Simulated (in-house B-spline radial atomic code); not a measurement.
**Np¹²⁺: excited configurations**

How much energy does it take to promote electrons of Np¹²⁺ to other shells? Each configuration is solved by itself and compared with the reference.

The numbers are computed with in-house B-spline radial atomic code version 1 (non-relativistic Hartree-Fock, average of configuration, point nucleus, basis-set limit), except any that are marked as measured or tabulated.

## 1. The atom as given

```
element       : neptunium (Z = 93)
charge        : +12
electrons     : 81
configuration : [Xe] 4f14 5d10 6s2 6p1
Hamiltonian   : non-relativistic
nucleus       : point
```

Outer shells as boxes (Hund's rule):

[Xe] 4f14 5d10 6s2 6p1
```
[Xe] core
4f [↑↓][↑↓][↑↓][↑↓][↑↓][↑↓][↑↓]
5d [↑↓][↑↓][↑↓][↑↓][↑↓]
6s [↑↓]
6p [↑ ][  ][  ]
```

The boxes draw the filling by Hund's rule, which heavy ions in jj coupling don't follow; these runs average over all states of the configuration.

Settings of the run:

```ini
Z = 93
electrons = 81.0
configuration = [Xe] 4f14 5d10 6s2 6p1
hamiltonian = nr
method = hf
spin_polarised = False
```

From the earlier run of the reference: total energy -26296.002767 hartree. Levels, eight at most:

```csv
orbital,occupation,energy (eV),<r> (bohr)
4p,6,-1277.71,0.3580
4d,10,-1020.93,0.3538
4f,14,-663.83,0.3403
5s,2,-468.43,0.7324
5p,6,-410.42,0.7613
5d,10,-306.88,0.8281
6s,2,-196.41,1.423
6p,1,-178.57,1.502
```

## 2. Configuration [Kr] 4d9 4f14 5s2 5p6 5d10 5g1 6s2 7f1

Settings of the run:

```ini
Z = 93
electrons = 81.0
configuration = [Kr] 4d9 4f14 5s2 5p6 5d10 5g1 6s2 7f1
hamiltonian = nr
method = hf
spin_polarised = False
```

From the run's result record (rounded, not every field):

```text
status: converged
iterations: 10
energy [hartree]: {"total": -26258.5642079, "kinetic": 26258.5642151, "nuclear": -61624.6968223, "coulomb": 9534.0556968, "exact_exchange": -426.487297534}
orbitals [hartree, bohr; first row names the columns]:
  - ["name", "occ", "eps", "<r>"]
  - ["1s", 2.0, -3810.1554, 0.016258]
  - ["2s", 2.0, -676.25708, 0.067986]
  - ["2p", 6.0, -654.05865, 0.057378]
  - ["3s", 2.0, -180.31167, 0.16889]
  - ["3p", 6.0, -169.437, 0.16029]
  - ["3d", 10.0, -149.39328, 0.13912]
  - ["4s", 2.0, -53.431633, 0.35732]
  - ["4p", 6.0, -48.298163, 0.35669]
  - ["4d", 9.0, -38.954336, 0.35383]
  - ["4f", 14.0, -25.832558, 0.33716]
  - ["5s", 2.0, -18.060851, 0.72346]
  - ["5p", 6.0, -15.899332, 0.7504]
  - ["5d", 10.0, -12.038088, 0.80913]
  - ["5g", 1.0, -4.0459594, 1.5362]
  - ["6s", 2.0, -7.5815679, 1.3878]
  - ["7f", 1.0, -2.6361463, 3.2914]
sum_r [bohr^k]: {"-1": 662.6311, "1": 35.60694, "2": 36.19057}
energy_minus_base [hartree]: 37.4385594
```

It took 0.21 s on 1 thread, shared host.

energy_minus_base is the energy less that of the reference run.

## 3. All configurations in order

| net move | configuration | energy above the reference (eV) | largest <r> (bohr) |
| --- | --- | --- | --- |
| 4d, 6p → 5g, 7f | [Kr] 4d9 4f14 5s2 5p6 5d10 5g1 6s2 7f1 | 1018.76 | 3.29 |

What this shows: The promotion costs 1018.76 eV. 1 of them lies more than 2 % above the ionisation threshold that Koopmans' theorem gives (178.57 eV), where such states can decay by emitting an electron. These are averages over configurations, without correlation, not spectroscopic levels.
